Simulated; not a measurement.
# Rb2H: a trial structure relaxed, part 2 of 3

Aim: relax Rb2H from this start, Cu2Sb type (P4/nmm, No. 129), and see where it ends.

DFT PBE, scalar-relativistic, plane waves, PAW. The steps go on from the part before.

**4. The relaxation (candidate A)**

The input, input.yaml:

```yaml
crystal:
  lattice:
    - [5.6134404832, 0.0, 0.0]
    - [0.0, 5.6134404832, 0.0]
    - [0.0, 0.0, 9.6848798905]
  atoms:
    - { symbol: Rb, position: [0.0, 0.0, 0.0] }
    - { symbol: Rb, position: [0.5, 0.5, 0.0] }
    - { symbol: Rb, position: [0.0, 0.5, 0.3796536477] }
    - { symbol: Rb, position: [0.5, 0.0, 0.6203463523] }
    - { symbol: H, position: [0.0, 0.5, 0.6582888732] }
    - { symbol: H, position: [0.5, 0.0, 0.3417111268] }
basis:
  ecutwfc: 420
kpoints:
  mp_grid: { grid: [8, 8, 4] }
hamiltonian:
  xc: pbe
scf:
  occupations: { method: gaussian, width: 0.1 }
output:
  forces: true
  stress: true
  eigenvalues: true
  write_density: true
  write_potential: true
  elf: true
  volumetric_format: npy
relax:
  adjacent_minimum: "off"
  f_tol: 0.01
  max_steps: 80
  cell: { stress_tol: 0.05 }
```

On the command line:

```bash
> dft run input.yaml --threads 1 --pin off --max-ram 2560MiB --backend cpu --events-out ev --progress --plain --runs-dir out
```

Log:

```text
Warning: RAYON_NUM_THREADS=1 ignored (pool sized by the plan → 1); use --threads N
Engine: dft, aarch64-unknown-linux-gnu
Pseudopotentials: kind: paw
Pseudopotential: Rb, paw, valence charge 9, recommended cutoff 420 eV (normal), Rb.paw
Pseudopotential: H, paw, valence charge 1, recommended cutoff 420 eV (normal), H.paw
Functional definition: PBE
  parameter kappa = 0.804
  parameter beta = 0.06672455060314922
  exchange = pbe_x(kappa = kappa, mu = beta*pi^2/3)
  correlation = pbe_c(beta = beta)
Crystal: 6 atoms, lattice volume = 305.177 Å³
Basis set: ecut = 420 eV, 5933 PW (Γ), exchange–correlation on 80×80×144 points (8 copies of the dense FFT grid, shifted against one another)
Bands: 25, of which v1, the nominal top of the filled ones, is band 19 counted from 1 (18 counted from 0)
Symmetry: 16 space group operations
Space group: P4/nmm (ITA 129), of the structure as read, at distance tolerance 6.7e-5 Å
k-points: 45 of 256
Non-local potential: Rb, projectors of the file, l = 0: 3, l = 1: 2, l = 2: 2
Non-local potential: H, projectors of the file, l = 0: 2, l = 1: 1
PAW form: soft (Blöchl's): semilocal exchange-correlation on the pseudo side does not see the compensation charge
PAW one-centre angular grid: Rb, 110 points (default); XC on 64 Gauss nodes
PAW one-centre angular grid: H, 110 points (default); XC on 64 Gauss nodes
Initial density: superposition of atomic densities (neutral atoms: chi_scale 0, normalization atom), corrected by the library's trained network
Initial wavefunctions: pseudopotential atomic-orbital guess
Functional: x = pbe(κ = 0.804, μ = 0.2195149727645171), c = pbe(β = 0.06672455060314922)
SCF iter   1: F=—  HF=-13099.874941 eV  |F-HF|=—  |Δ(HF+E_count)|=         —  Δρ=3.29e-3  dr2=2.45e-1  ethr=1.77e-3  ⟨swp⟩=9.5  Hψ=5965  notcnv=0  defer=1
preconditioner: auto → LDOS  [metal: Δε(μ)=0.031 eV  Ē_g=2.994 eV  σ=0.100 eV  W_gap=0.17  n_scr=36 (ndim 8)  ℏωp=5.2 eV  f_vac=0.017  D(μ)=2.10/eV (n_scr^D=2)  β→1.0]
SCF iter   2: F=—  HF=-13099.813306 eV  |F-HF|=—  |Δ(HF+E_count)|=   6.16e-2  Δρ=1.53e-3  dr2=1.59e-2  ethr=6.45e-4  ⟨swp⟩=3.0  Hψ=2014  notcnv=0  defer=52
SCF iter   3: F=—  HF=-13099.813199 eV  |F-HF|=—  |Δ(HF+E_count)|=   1.07e-4  Δρ=9.01e-4  dr2=6.41e-3  ethr=4.19e-5  ⟨swp⟩=2.0  Hψ=1480  notcnv=0  defer=52
SCF iter   4: F=—  HF=-13099.811909 eV  |F-HF|=—  |Δ(HF+E_count)|=   1.29e-3  Δρ=3.39e-4  dr2=5.88e-4  ethr=1.69e-5  ⟨swp⟩=2.0  Hψ=1504  notcnv=0  defer=52
SCF iter   5: F=—  HF=-13099.811856 eV  |F-HF|=—  |Δ(HF+E_count)|=   5.32e-5  Δρ=6.93e-5  dr2=3.27e-5  ethr=1.55e-6  ⟨swp⟩=2.0  Hψ=1504  notcnv=0  defer=52
SCF iter   6: F=—  HF=-13099.811870 eV  |F-HF|=—  |Δ(HF+E_count)|=   1.36e-5  Δρ=1.58e-5  dr2=1.56e-6  ethr=8.60e-8  ⟨swp⟩=2.2  Hψ=1703  notcnv=0  defer=52
SCF iter   7: F=-13099.811871 eV  HF=-13099.811871 eV  |F-HF|=6.98e-8  |Δ(HF+E_count)|=   9.60e-7  Δρ=4.05e-6  dr2=9.70e-8  ethr=2.63e-10  ⟨swp⟩=16.7  Hψ=10641  notcnv=0
SCF 1 converged in 7 iterations: F = -13099.811871 eV  dr2 = 9.70e-8
  Residual-converged pass: ⟨swp⟩=1.1  Hψ=1312  notcnv=0  max |occ|·‖R‖ = 7.0e-9 eV (tolerance 1.0e-8 eV)  dr2=9.70e-8  dr2_onsite=2.76e-10  max |Δocc| = 6.2e-12
relax step   1: F+E_penalty+E_count = -13099.81187081 eV  Δ(F+E_penalty+E_count) = +0.000e0 eV  max|allowed force component| = 2.767e-2 eV/Å  Δτ_max = 0.0000 Å  P = +0.173 GPa  Ω = 305.177 Å³  (7 SCF iters, dr2 threshold 1.00e-7 eV, accepted)
Crystal: 6 atoms, lattice volume = 308.067 Å³
Basis set: ecut = 420 eV, 6029 PW (Γ), exchange–correlation on 80×80×144 points (8 copies of the dense FFT grid, shifted against one another)
Initial density: handed on by an earlier stage of this run
Initial wavefunctions: those handed on with the density
iter 1 solved again at ethr=7.40e-6 eV; its pass at ethr=3.10e-3 eV (dr2=2.81e-3 eV) is discarded
SCF iter   1: F=—  HF=-13099.818210 eV  |F-HF|=—  |Δ(HF+E_count)|=         —  Δρ=5.59e-4  dr2=2.23e-3  ethr=7.40e-6  ⟨swp⟩=3.6  Hψ=7003  notcnv=0
preconditioner: auto → LDOS  [metal: Δε(μ)=0.045 eV  Ē_g=3.144 eV  σ=0.100 eV  W_gap=0.24  n_scr=36 (ndim 8)  ℏωp=5.2 eV  f_vac=0.041  D(μ)=2.19/eV (n_scr^D=6)  β→1.0]
SCF iter   2: F=—  HF=-13099.817808 eV  |F-HF|=—  |Δ(HF+E_count)|=   4.01e-4  Δρ=2.71e-4  dr2=4.32e-4  ethr=5.88e-6  ⟨swp⟩=2.0  Hψ=1534  notcnv=0
SCF iter   3: F=—  HF=-13099.817676 eV  |F-HF|=—  |Δ(HF+E_count)|=   1.32e-4  Δρ=7.88e-5  dr2=3.13e-5  ethr=1.14e-6  ⟨swp⟩=2.0  Hψ=1541  notcnv=0
SCF iter   4: F=—  HF=-13099.817647 eV  |F-HF|=—  |Δ(HF+E_count)|=   2.94e-5  Δρ=1.34e-5  dr2=1.66e-6  ethr=8.24e-8  ⟨swp⟩=2.0  Hψ=1724  notcnv=0
SCF iter   5: F=-13099.817647 eV  HF=-13099.817647 eV  |F-HF|=4.11e-9  |Δ(HF+E_count)|=   7.89e-7  Δρ=4.46e-6  dr2=1.58e-7  ethr=7.67e-10  ⟨swp⟩=13.4  Hψ=9431  notcnv=0
SCF 2 converged in 5 iterations: F = -13099.817647 eV  dr2 = 1.58e-7
relax step   2: F+E_penalty+E_count = -13099.81764739 eV  Δ(F+E_penalty+E_count) = -5.777e-3 eV  max|allowed force component| = 2.755e-2 eV/Å  Δτ_max = 0.0325 Å  P = +0.148 GPa  Ω = 308.067 Å³  energy of the carried Pulay correction = -1.933e-4 eV  (5 SCF iters, dr2 threshold 2.92e-7 eV, accepted)
Crystal: 6 atoms, lattice volume = 327.212 Å³
Basis set: ecut = 420 eV, 6439 PW (Γ), exchange–correlation on 80×80×144 points (8 copies of the dense FFT grid, shifted against one another)
iter 1 solved again at ethr=8.79e-5 eV; its pass at ethr=3.10e-3 eV (dr2=3.34e-2 eV) is discarded
SCF iter   1: F=—  HF=-13099.841587 eV  |F-HF|=—  |Δ(HF+E_count)|=         —  Δρ=2.26e-3  dr2=3.40e-2  ethr=8.79e-5  ⟨swp⟩=2.1  Hψ=7142  notcnv=0
preconditioner: auto → LDOS  [metal: Δε(μ)=0.071 eV  Ē_g=3.070 eV  σ=0.100 eV  W_gap=0.34  n_scr=38 (ndim 8)  ℏωp=5.0 eV  f_vac=0.051  D(μ)=1.89/eV (n_scr^D=2)  β→1.0]
SCF iter   2: F=—  HF=-13099.835147 eV  |F-HF|=—  |Δ(HF+E_count)|=   6.44e-3  Δρ=8.43e-4  dr2=5.15e-3  ethr=8.79e-5  ⟨swp⟩=2.0  Hψ=1555  notcnv=0
SCF iter   3: F=—  HF=-13099.833643 eV  |F-HF|=—  |Δ(HF+E_count)|=   1.50e-3  Δρ=2.81e-4  dr2=4.19e-4  ethr=1.36e-5  ⟨swp⟩=2.0  Hψ=1742  notcnv=0
SCF iter   4: F=—  HF=-13099.833504 eV  |F-HF|=—  |Δ(HF+E_count)|=   1.38e-4  Δρ=4.08e-5  dr2=1.24e-5  ethr=1.10e-6  ⟨swp⟩=2.0  Hψ=1536  notcnv=0
SCF iter   5: F=—  HF=-13099.833493 eV  |F-HF|=—  |Δ(HF+E_count)|=   1.11e-5  Δρ=1.62e-5  dr2=1.89e-6  ethr=3.27e-8  ⟨swp⟩=2.3  Hψ=1427  notcnv=0
SCF iter   6: F=-13099.833494 eV  HF=-13099.833494 eV  |F-HF|=1.60e-9  |Δ(HF+E_count)|=   6.76e-7  Δρ=5.14e-6  dr2=1.57e-7  ethr=6.57e-10  ⟨swp⟩=11.3  Hψ=9375  notcnv=0
SCF 3 converged in 6 iterations: F = -13099.833494 eV  dr2 = 1.57e-7
relax step   3: F+E_penalty+E_count = -13099.83349381 eV  Δ(F+E_penalty+E_count) = -1.585e-2 eV  max|allowed force component| = 1.163e-1 eV/Å  Δτ_max = 0.1335 Å  P = +0.070 GPa  Ω = 327.212 Å³  energy of the carried Pulay correction = -1.429e-3 eV  (6 SCF iters, dr2 threshold 2.50e-7 eV, accepted)
[... 12 lines left out ...]
relax step   4: F+E_penalty+E_count = -13099.83581143 eV  Δ(F+E_penalty+E_count) = -2.318e-3 eV  max|allowed force component| = 6.759e-2 eV/Å  Δτ_max = 0.0540 Å  P = -0.151 GPa  Ω = 340.189 Å³  energy of the carried Pulay correction = -2.226e-3 eV  (6 SCF iters, dr2 threshold 6.00e-7 eV, accepted)
[... 12 lines left out ...]
relax step   5: F+E_penalty+E_count = -13099.84129967 eV  Δ(F+E_penalty+E_count) = -5.488e-3 eV  max|allowed force component| = 2.634e-2 eV/Å  Δτ_max = 0.0496 Å  P = -0.024 GPa  Ω = 334.134 Å³  energy of the carried Pulay correction = -1.858e-3 eV  (6 SCF iters, dr2 threshold 2.86e-7 eV, accepted)
[... 10 lines left out ...]
relax step   6: F+E_penalty+E_count = -13099.84297841 eV  Δ(F+E_penalty+E_count) = -1.679e-3 eV  max|allowed force component| = 1.859e-2 eV/Å  Δτ_max = 0.0302 Å  P = +0.013 GPa  Ω = 329.803 Å³  energy of the carried Pulay correction = -1.591e-3 eV  (6 SCF iters, dr2 threshold 4.33e-8 eV, accepted)
[... 10 lines left out ...]
relax step   7: F+E_penalty+E_count = -13099.84331230 eV  Δ(F+E_penalty+E_count) = -3.339e-4 eV  max|allowed force component| = 2.399e-3 eV/Å  Δτ_max = 0.0124 Å  P = +0.002 GPa  Ω = 330.838 Å³  energy of the carried Pulay correction = -1.655e-3 eV  (5 SCF iters, dr2 threshold 2.16e-8 eV, accepted)
Initial wavefunctions: pseudopotential atomic-orbital guess (no wavefunctions were taken with the density)
iter 1 solved again at ethr=4.56e-7 eV; its pass at ethr=3.10e-3 eV (dr2=1.73e-4 eV) is discarded
SCF iter   1: F=—  HF=-13099.844317 eV  |F-HF|=—  |Δ(HF+E_count)|=         —  Δρ=1.28e-4  dr2=5.32e-6  ethr=4.56e-7  ⟨swp⟩=3.4  Hψ=9228  notcnv=0
preconditioner: auto → LDOS  [metal: Δε(μ)=0.014 eV  Ē_g=3.027 eV  σ=0.100 eV  W_gap=0.08  n_scr=38 (ndim 8)  ℏωp=5.0 eV  f_vac=0.047  D(μ)=1.72/eV (n_scr^D=2)  β→1.0]
SCF iter   2: F=—  HF=-13099.845936 eV  |F-HF|=—  |Δ(HF+E_count)|=   1.62e-3  Δρ=1.81e-5  dr2=1.61e-6  ethr=1.40e-8  ⟨swp⟩=2.1  Hψ=1732  notcnv=0
SCF iter   3: F=—  HF=-13099.845912 eV  |F-HF|=—  |Δ(HF+E_count)|=   2.44e-5  Δρ=5.55e-6  dr2=4.79e-8  ethr=4.23e-9  ⟨swp⟩=2.0  Hψ=1257  notcnv=0
SCF iter   4: F=—  HF=-13099.845913 eV  |F-HF|=—  |Δ(HF+E_count)|=   1.40e-6  Δρ=7.55e-7  dr2=3.93e-9  ethr=1.26e-10  ⟨swp⟩=2.2  Hψ=1474  notcnv=0
SCF iter   5: F=—  HF=-13099.845913 eV  |F-HF|=—  |Δ(HF+E_count)|=   1.22e-8  Δρ=3.70e-7  dr2=8.64e-10  ethr=1.04e-11  ⟨swp⟩=2.0  Hψ=1587  notcnv=0
SCF iter   6: F=-13099.845913 eV  HF=-13099.845913 eV  |F-HF|=1.27e-10  |Δ(HF+E_count)|=  1.56e-10  Δρ=9.47e-8  dr2=5.91e-11  ethr=1.00e-12  ⟨swp⟩=7.4  Hψ=7228  notcnv=0
SCF 8 converged in 6 iterations: F = -13099.845913 eV  dr2 = 5.91e-11
relax step   8: F+E_penalty+E_count = -13099.84591311 eV  Δ(F+E_penalty+E_count) = -2.601e-3 eV  max|allowed force component| = 2.836e-3 eV/Å  Δτ_max = 0.0000 Å  P = +0.008 GPa  Ω = 330.838 Å³  stress off target by 1.13e-2 GPa  SCF on the basis re-selected at this cell (its energy is not comparable with the rows above)  (6 SCF iters)
basis re-selected at this cell: Δ(F+E_penalty+E_count) = -2.601e-3 eV, ΔP = +0.006 GPa vs the last step (what re-selecting the basis moved, of the pressure what is left beyond the Pulay correction that the steps carried, after the strain that the cell walked since its last selection, with what the two solves' SCF thresholds leave and, on support functions, any second-order correction that the steps lacked; it is no measure of the basis error at this ecutwfc). This SCF's stress stands 1.13e-2 GPa from its target on what of the cell is left free (relax.cell.stress_tol is 5.00e-2 GPa) and its largest allowed force component is 2.84e-3 eV/Å (relax.f_tol is 1.00e-2 eV/Å): within both
SCF converged after 6 iterations
Free energy (F): -13099.845913 eV
Harris-Foulkes:  -13099.845913 eV  (|F-HF|=1.27e-10)
Internal energy: -13099.837292 eV  (E = F + TS)
E sigma→0 (E₀):  -13099.841603 eV
Entropy (-TS):   -0.008621 eV (-1.437 meV/atom)
Fermi energy:    2.267711 eV
--- Per-component energies (eV) ---
  E_band       = -467.473028
  E_kinetic    = 789.365223
  E_local      = -2809.923176  (includes V_loc(G=0)·N_el)
  E_nonlocal   = 696.797394
  E_hartree    = 785.134044
  E_xc         = -536.001549
  E_vxc        = -565.095733  (∫ρ·V_xc dr)
  E_paw        = -10472.890409  (= ΣΔE_a)
  E_vpaw       = -148.882831  (= ΣTr[D̂ρ^β])
  E_aug_tail   = -0.002052  (compensation charges beyond the density's cutoff)
  E_ewald      = -1552.316767
  E_smearing   = -0.008621  (= −TS)
  E_closure    = 0.000000  (closes the sum)
  Σ components = -13099.845913   (vs F -13099.845913, Δ=0.00e0)
--- Forces (eV/Å), atoms counted from 1 ---
  atom   1  Rb     0.00000000     0.00000000     0.00000000
  atom   2  Rb     0.00000000     0.00000000     0.00000000
  atom   3  Rb     0.00000000     0.00000000     0.00283567
  atom   4  Rb     0.00000000     0.00000000    -0.00283567
  atom   5  H      0.00000000     0.00000000     0.00001819
  atom   6  H      0.00000000     0.00000000    -0.00001819
  max |Σ_I F_I| component: 2.73e-17 eV/Å
--- Stress (GPa, compression-positive) ---
        0.005829       0.000000       0.000000
        0.000000       0.005829       0.000000
        0.000000       0.000000       0.011275
  P = ⅓ Tr σ = 0.0076 GPa (0.076 kbar)
--- Band table (eV; the first three rows and the last of 45) ---
  k-point 0: bands = ["-26.9520", "-26.8931", "-26.4210", "-26.4147", "-11.2245", "-11.2245", "-11.0694", "-10.9567", "-10.8405", "-10.8405", "-10.5512", "-10.5512", "-10.5005", "-10.5005", "-10.4691", "-10.4265", "-0.4244", "0.3958", "0.9871", "2.6018", "3.3765", "4.1246", "4.4053", "4.6411", "4.6411"]
  k-point 1: bands = ["-26.9520", "-26.8931", "-26.4210", "-26.4147", "-11.2244", "-11.2244", "-11.0693", "-10.9567", "-10.8405", "-10.8405", "-10.5513", "-10.5513", "-10.5004", "-10.5004", "-10.4674", "-10.4283", "-0.3505", "0.2787", "0.9620", "2.6906", "3.4672", "4.1203", "4.4867", "4.6710", "4.6710"]
  k-point 2: bands = ["-26.9520", "-26.8931", "-26.4210", "-26.4147", "-11.2244", "-11.2244", "-11.0693", "-10.9567", "-10.8405", "-10.8405", "-10.5514", "-10.5514", "-10.5004", "-10.5004", "-10.4655", "-10.4303", "-0.2356", "0.1189", "0.9472", "2.7428", "3.6903", "4.0306", "4.5167", "4.6125", "4.6853"]
  k-point 44: bands = ["-26.9220", "-26.9220", "-26.4174", "-26.4174", "-11.2953", "-11.2953", "-11.0100", "-11.0100", "-10.7986", "-10.7986", "-10.5728", "-10.5728", "-10.5049", "-10.5049", "-10.4458", "-10.4458", "0.4117", "0.4117", "2.8683", "2.8683", "3.0760", "3.0760", "4.0524", "4.0524", "4.0851"]
--- Relaxed structure (7 steps of the walk, 7 accepted, 1 SCFs on fresh bases) ---
  F+E_penalty+E_count = -13099.84591311 eV   max|allowed force component| = 2.836e-3 eV/Å   (the final SCF, on the basis selected at the relaxed cell)
  cell:  # Å, volume = 330.8376 Å³
    - [5.605336795300988, -4.014444474742544e-35, 0.0]
    - [-4.014444474742544e-35, 5.605336795300988, 0.0]
    - [0.0, 0.0, 10.529589928071509]
  atoms:
    - { symbol: Rb, position: [6.464257892389348e-35, 1.8316141920384466e-36, -5.970555806542722e-20] }
    - { symbol: Rb, position: [0.5, 0.5, -5.970555806542722e-20] }
    - { symbol: Rb, position: [-4.2305820484400224e-35, 0.5, 0.3795214248974238] }
    - { symbol: Rb, position: [0.5, 7.594497869427711e-37, 0.6204785751025762] }
    - { symbol: H, position: [-2.7027477711786835e-35, 0.5, 0.635090546142303] }
    - { symbol: H, position: [0.5, 6.254292363058114e-37, 0.364909453857697] }
```

It took 5.9 min on 1 thread of Arm Neoverse N1, shared host; peak memory 0.62 GiB.

The steps of the relaxation:

| step | E - E(step 1) (eV/cell) | largest force component (eV/Å) | pressure (GPa) | volume (Å³) |
| --- | --- | --- | --- | --- |
| 1 | 0.0000 | 0.0277 | 0.17 | 305.18 |
| 2 | -0.0058 | 0.0276 | 0.15 | 308.07 |
| 3 | -0.0216 | 0.1163 | 0.07 | 327.21 |
| 4 | -0.0239 | 0.0676 | -0.15 | 340.19 |
| 5 | -0.0294 | 0.0263 | -0.02 | 334.13 |
| 6 | -0.0311 | 0.0186 | 0.01 | 329.80 |
| 7 | -0.0314 | 0.0024 | 0.00 | 330.84 |
| 8 | -0.0340 | 0.0028 | 0.01 | 330.84 |

Step 1 is the start. Step 8 repeats the geometry before it on a plane-wave basis chosen anew for that cell, so its energy need not be comparable with the rows above.

|  | before | after | change |
| --- | --- | --- | --- |
| a (Å) | 5.613 | 5.605 | -0.1 % |
| b (Å) | 5.613 | 5.605 | -0.1 % |
| c (Å) | 9.685 | 10.530 | +8.7 % |
| volume (Å³/atom) | 50.86 | 55.14 | +8.4 % |
| shortest distance (Å) | 2.699 | 2.691 | -0.3 % |
| space group (0.01 Å) | P4/nmm | P4/nmm | same |

The run keeps the 16 symmetry operations of the start, so it could not have lowered the symmetry.

Density in a lattice plane of the grid's cell (edges 5.61 and 10.53 Å, at 0.000 of the third edge), which holds Rb and H.

Ten even steps from '0' (0.00 e/Å³) to '9' (2.08 e/Å³):
```
972000000027
210000000001
000000000000
000000000000
000000000000
000003530000
000039893000
000039793000
000014641000
000000000000
000000000000
000001310000
000001510000
000000000000
000000000000
000000000000
000000000000
210000000001
972000000027
493000000039
```
Columns run along the first of these edges and rows up along the second, over one cell in 12 and 20 even steps from the bottom left corner. Atoms in the plane (fractional): Rb at (0.00, 1.00), Rb at (0.50, 0.62), H at (0.50, 0.36).

ELF in the same plane.

Ten even steps from '0' (0.01) to '9' (1.00):
```
787116761178
862027872026
100135553100
000000000000
000003430000
000168886100
000387378300
000487178400
000168886100
000002220000
001345654310
003999999930
003999999930
001699999610
000158985100
000001110000
100000000000
873002220037
787103530178
068204640286
```
Columns run along the first of these edges and rows up along the second, over one cell in 12 and 20 even steps from the bottom left corner. Atoms in the plane (fractional): Rb at (0.00, 1.00), Rb at (0.50, 0.62), H at (0.50, 0.36).

Both are smooth fields of the valence electrons: close to the nuclei they are not physical.

Maxima of ELF outside the ion cores: 1.00 at H; 0.84 between the atoms, 2.9 Å from Rb.

**5. Changed: mp_grid.shift [0.5, 0.5, 0.5]**

The input, input.yaml:

```yaml
crystal:
  lattice:
    - [5.6053367953, 0.0, 0.0]
    - [0.0, 5.6053367953, 0.0]
    - [0.0, 0.0, 10.5295899281]
  atoms:
    - { symbol: Rb, position: [0.0, 0.0, 0.0] }
    - { symbol: Rb, position: [0.5, 0.5, 0.0] }
    - { symbol: Rb, position: [0.0, 0.5, 0.3795214249] }
    - { symbol: Rb, position: [0.5, 0.0, 0.6204785751] }
    - { symbol: H, position: [0.0, 0.5, 0.6350905461] }
    - { symbol: H, position: [0.5, 0.0, 0.3649094539] }
basis:
  ecutwfc: 420
kpoints:
  mp_grid: { grid: [8, 8, 4], shift: [0.5, 0.5, 0.5] }
hamiltonian:
  xc: pbe
scf:
  occupations: { method: gaussian, width: 0.1 }
output:
  forces: true
  eigenvalues: true
  stress: true
```

On the command line:

```bash
> dft run input.yaml --threads 1 --pin off --max-ram 2560MiB --backend cpu --events-out ev --progress --plain --runs-dir out
```

Log, cut to the lines that bear on the results:

```text
Warning: RAYON_NUM_THREADS=1 ignored (pool sized by the plan → 1); use --threads N
[...]
Pseudopotentials: kind: paw
Pseudopotential: Rb, paw, valence charge 9, recommended cutoff 420 eV (normal), Rb.paw
Pseudopotential: H, paw, valence charge 1, recommended cutoff 420 eV (normal), H.paw
Functional definition: PBE
[...]
Crystal: 6 atoms, lattice volume = 330.838 Å³
[...]
  atom   3  Rb     0.00000000     0.00000000     0.00375367
  atom   4  Rb     0.00000000     0.00000000    -0.00375367
  atom   5  H      0.00000000     0.00000000     0.00240735
  atom   6  H      0.00000000     0.00000000    -0.00240735
[...]
--- Stress (GPa, compression-positive) ---
        0.003859       0.000000       0.000000
        0.000000       0.003859       0.000000
        0.000000       0.000000       0.003668
  P = ⅓ Tr σ = 0.0038 GPa (0.038 kbar)
--- Band table (eV; the first three rows and the last of 20) ---
[... band rows left out ...]
[...]
```

Run time: 19 s. Hardware: 1 thread of Arm Neoverse N1, shared host; peak memory 0.48 GiB.

```csv
run,ending,energy change,pressure (GPa),gap (eV),force (eV/Å),cycles,time
step 4,converged,0,0.0,0.00,0.00,-,5.9 min
variant,converged,+0.5 meV/atom,0.0,0.00,0.00,8,19 s
```

Changing the k-point mesh moves the energy by +0.5 meV/atom. The energy is not variational in the mesh, so the sign tells nothing.

**6. Relaxation repeated from the new cell (candidate A)**

The input, input.yaml:

```yaml
crystal:
  lattice:
    - [5.6053367953, 0.0, 0.0]
    - [0.0, 5.6053367953, 0.0]
    - [0.0, 0.0, 10.5295899281]
  atoms:
    - { symbol: Rb, position: [0.0, 0.0, 0.0] }
    - { symbol: Rb, position: [0.5, 0.5, 0.0] }
    - { symbol: Rb, position: [0.0, 0.5, 0.3795214249] }
    - { symbol: Rb, position: [0.5, 0.0, 0.6204785751] }
    - { symbol: H, position: [0.0, 0.5, 0.6350905461] }
    - { symbol: H, position: [0.5, 0.0, 0.3649094539] }
basis:
  ecutwfc: 420
kpoints:
  mp_grid: { grid: [8, 8, 4] }
hamiltonian:
  xc: pbe
scf:
  occupations: { method: gaussian, width: 0.1 }
output:
  forces: true
  stress: true
  eigenvalues: true
relax:
  adjacent_minimum: "off"
  f_tol: 0.01
  max_steps: 80
  cell: { stress_tol: 0.05 }
```

On the command line:

```bash
> dft run input.yaml --threads 1 --pin off --max-ram 2560MiB --backend cpu --events-out ev --progress --plain --runs-dir out
```

Log, cut to the lines that bear on the results:

```text
Warning: RAYON_NUM_THREADS=1 ignored (pool sized by the plan → 1); use --threads N
[...]
Pseudopotentials: kind: paw
Pseudopotential: Rb, paw, valence charge 9, recommended cutoff 420 eV (normal), Rb.paw
Pseudopotential: H, paw, valence charge 1, recommended cutoff 420 eV (normal), H.paw
Functional definition: PBE
[...]
Crystal: 6 atoms, lattice volume = 330.838 Å³
[...]
  cell:  # Å, volume = 330.8376 Å³
    - [5.6053367953, 0.0, 0.0]
    - [0.0, 5.6053367953, 0.0]
    - [0.0, 0.0, 10.5295899281]
  atoms:
    - { symbol: Rb, position: [0.0, 0.0, 0.0] }
    - { symbol: Rb, position: [0.5, 0.5, 0.0] }
    - { symbol: Rb, position: [0.0, 0.5, 0.37952142489999996] }
    - { symbol: Rb, position: [0.5, 0.0, 0.6204785751] }
    - { symbol: H, position: [0.0, 0.5, 0.6350905461] }
    - { symbol: H, position: [0.5, 0.0, 0.3649094539] }
```

It took 93 s on 1 thread of Arm Neoverse N1, shared host; peak memory 0.62 GiB.

Relaxation path:

| step | energy from step 1 (eV/cell) | largest force component (eV/Å) | pressure (GPa) | volume (Å³) |
| --- | --- | --- | --- | --- |
| 1 | 0.0000 | 0.0028 | 0.01 | 330.84 |
| 2 | 0.0000 | 0.0028 | 0.01 | 330.84 |

Step 1 is the start. Step 2 repeats the geometry before it on a plane-wave basis chosen anew for that cell, so its energy need not be comparable with the rows above.

|  | before | after | change |
| --- | --- | --- | --- |
| a (Å) | 5.605 | 5.605 | 0.0 % |
| b (Å) | 5.605 | 5.605 | 0.0 % |
| c (Å) | 10.530 | 10.530 | 0.0 % |
| volume (Å³/atom) | 55.14 | 55.14 | 0.0 % |
| shortest distance (Å) | 2.691 | 2.691 | 0.0 % |
| space group (0.01 Å) | P4/nmm | P4/nmm | same |

Forces and stress were held to the start's 16 operations: a distortion of lower symmetry was not tested.

(Continued in part 3 of 3.)
